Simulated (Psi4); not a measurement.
# MP2/cc-pVTZ (sweep point 8) run of Be2H2F2 ((HBe-mu-F)2)

Aim: the vertical singlet–triplet gap of Be2H2F2 ((HBe-mu-F)2) at MP2/cc-pVTZ (sweep point 8), from 2 runs. 

The results are computed with Psi4 1.11.

4 further runs of the same task are left out: 2 that didn't finish, 2 set aside as unsound or not needed.

## Step 1: The system as given

Be2H2F2: 6 atoms, total charge 0, spin state singlet. The shape comes from GFN2-xTB, which is rough for such elements, and wasn't checked as a minimum.

Bond lengths: Be1–F3 1.546 Å, F3–Be4 1.547 Å, Be1–F6 1.547 Å, Be4–F6 1.547 Å, Be1–H2 1.276 Å, Be4–H5 1.276 Å. Angles: Be1–F3–Be4 88.3°, F3–Be1–F6 91.7°, F3–Be4–F6 91.7°, Be1–F6–Be4 88.3°, H2–Be1–F3 134.1°, H2–Be1–F6 134.2°, F3–Be4–H5 134.1°, H5–Be4–F6 134.2°.

## Step 2: A single-point energy at MP2/cc-pVTZ (sweep point 8)

The input, input.in:

```
memory 1600 MB

molecule geom {
  0 1
  Be     0.765320     0.271580    -0.708070
  H      1.671180     0.592080    -1.547800
  F     -0.490990    -0.628020    -0.771430
  Be    -0.764440    -0.272490     0.708840
  H     -1.671850    -0.593170     1.546870
  F      0.490770     0.630020     0.771600
  symmetry c1
}

set {
  basis           cc-pVTZ
  puream          true
  scf_type        pk
  num_frozen_docc 2
  mp2_type        conv
}

e_tot = energy("mp2")
print_variables()
```

Started as:

```bash
$ psi4 -n 1 input.in input.out
```

input.out:

```text
[...]
  Running in c1 symmetry.
[...]
  Nuclear repulsion =   84.484928936008231
[...]
  Multiplicity = 1
[...]
  Nalpha       = 14
  Nbeta        = 14
[...]
    Number of basis functions: 148
[...]
   @RHF iter   1:  -229.53433368734568   -1.30427e+00   2.96698e-03 ADIIS/DIIS
[...]
   @RHF iter  10:  -229.59279640997570   -1.96110e-12   1.13014e-09 DIIS
[...]
    Orbital Energies [Eh]
    ---------------------
    Doubly Occupied:
       1A    -26.337704     2A    -26.337612     3A     -4.700611
       4A     -4.700211     5A     -1.655148     6A     -1.618906
       7A     -0.806808     8A     -0.761353     9A     -0.749247
      10A     -0.730312    11A     -0.689090    12A     -0.682442
      13A     -0.472903    14A     -0.460943
[...]
  @RHF Final Energy:  -229.59279640997570
   => Energetics <=
    Nuclear Repulsion Energy =             84.4849289360082309
    One-Electron Energy =                -486.7488741331937945
    Two-Electron Energy =                 172.6711487872098303
    Total Energy =                       -229.5927964099757048
[...]
 Multipole Moments:
 ------------------------------------------------------------------------------------
     Multipole            Electronic (a.u.)      Nuclear  (a.u.)        Total (a.u.)
 ------------------------------------------------------------------------------------
 L = 1.  Multiply by 2.5417464519 to convert [e a0] to [Debye]
 Dipole X            :          0.0026309           -0.0011602            0.0014707
 Dipole Y            :         -0.0013462           -0.0010866           -0.0024328
 Dipole Z            :          0.0030666           -0.0014625            0.0016041
 Magnitude           :                                                    0.0032642
[...]
	SCS-MP2 Total Energy (a.u.)        :  -230.23640593133166
	SOS-MP2 Total Energy (a.u.)        :  -230.18522499588647
	SCSN-MP2 Total Energy (a.u.)       :  -229.86303174912624
[...]
	SOS-PI-MP2 Total Energy (a.u.)     :  -230.28396309353826
[...]
	MP2 Total Energy (a.u.)            :  -230.24002970457019
[...]
```

It took 18 s on 1 thread of Intel Xeon 6975P-C (Granite Rapids), shared host; peak memory 1.2 GiB.

## Step 3: The triplet at the same level

The input, job.inp:

```
memory 1600 mb

molecule {
  0 3
  Be     0.765320     0.271580    -0.708070
  H      1.671180     0.592080    -1.547800
  F     -0.490990    -0.628020    -0.771430
  Be    -0.764440    -0.272490     0.708840
  H     -1.671850    -0.593170     1.546870
  F      0.490770     0.630020     0.771600
  symmetry c1
}

set {
  reference uhf
  puream true
  scf_type pk
  num_frozen_docc 2
  mp2_type conv
  maxiter 150
}

e_tot, wfn = energy("mp2/cc-pVTZ", return_wfn=True)
```

Started as:

```bash
$ psi4 job.inp job.out -n 1
```

job.out:

```text
[...]
  Running in c1 symmetry.
[...]
  Nuclear repulsion =   84.484928936008231
[...]
  Multiplicity = 3
[...]
  Nalpha       = 15
  Nbeta        = 13
[...]
    Number of basis functions: 148
[...]
   @UHF iter   1:  -229.18534726090121   -9.55284e-01   3.24293e-03 ADIIS/DIIS
[...]
   @UHF iter  24:  -229.27235978982532    2.25384e-11   6.55906e-09 DIIS
[...]
   @S^2 Observed:                2.032794315E+00
[...]
    Orbital Energies [Eh]
    ---------------------
    Alpha Occupied:
       1A    -26.330983     2A    -26.330853     3A     -4.747027
       4A     -4.746559     5A     -1.653657     6A     -1.618124
       7A     -0.801954     8A     -0.764533     9A     -0.748167
      10A     -0.741560    11A     -0.704062    12A     -0.676305
      13A     -0.637477    14A     -0.622394    15A     -0.122313
    Alpha Virtual:
      16A      0.048837    17A      0.050190    18A      0.090592
      19A      0.101128    20A      0.123603    21A      0.124939
      22A      0.172485    23A      0.218642    24A      0.249566
      25A      0.285938    26A      0.333192    27A      0.348401
[...]
  @UHF Final Energy:  -229.27235978982532
   => Energetics <=
    Nuclear Repulsion Energy =             84.4849289360082309
    One-Electron Energy =                -486.2010003337344415
    Two-Electron Energy =                 172.4437116079008661
    Total Energy =                       -229.2723597898253161
  UHF NO Occupations:
  HONO-2 :   13  A 1.9841353
  HONO-1 :   14  A 1.0000000
[...]
 Multipole Moments:
 ------------------------------------------------------------------------------------
     Multipole            Electronic (a.u.)      Nuclear  (a.u.)        Total (a.u.)
 ------------------------------------------------------------------------------------
 L = 1.  Multiply by 2.5417464519 to convert [e a0] to [Debye]
 Dipole X            :         -0.2238615           -0.0011602           -0.2250217
 Dipole Y            :          0.3276037           -0.0010866            0.3265171
 Dipole Z            :         -0.1224790           -0.0014625           -0.1239415
 Magnitude           :                                                    0.4154632
[...]
	SCS-MP2 Total Energy (a.u.)        :  -229.93573501685944
	SOS-MP2 Total Energy (a.u.)        :  -229.88081853377045
	SCSN-MP2 Total Energy (a.u.)       :  -229.56231882053521
[...]
	SOS-PI-MP2 Total Energy (a.u.)     :  -229.98222832442798
[...]
	MP2 Total Energy (a.u.)            :  -229.94415819237992
[...]
```

Wall time 29 s (1 thread of Intel Xeon 6975P-C (Granite Rapids), shared host); peak memory 1.2 GiB.

## Step 4: What came out

Level: MP2/cc-pVTZ (sweep point 8), 2 core orbitals frozen.

| quantity | value |
| --- | --- |
| singlet: total energy | -230.24003 Eh |
| singlet: HOMO energy (Hartree–Fock orbitals) | -12.54 eV |
| singlet: LUMO energy (Hartree–Fock orbitals) | 2.00 eV |
| singlet: HOMO–LUMO gap (Hartree–Fock orbitals) | 14.54 eV |
| singlet: correlation energy (2 core orbitals frozen) | -647.2 mEh |
| triplet: total energy | -229.94416 Eh |
| triplet: HOMO energy (Hartree–Fock orbitals) (highest over α and β) | -3.33 eV |
| triplet: correlation energy (2 core orbitals frozen) | -671.8 mEh |
| triplet: ⟨S²⟩ of the reference determinant | 2.033 |
| vertical energy of the triplet above the singlet | 8.051 eV |

In words: At this shape the triplet lies 8.05 eV (186 kcal/mol) above the singlet.
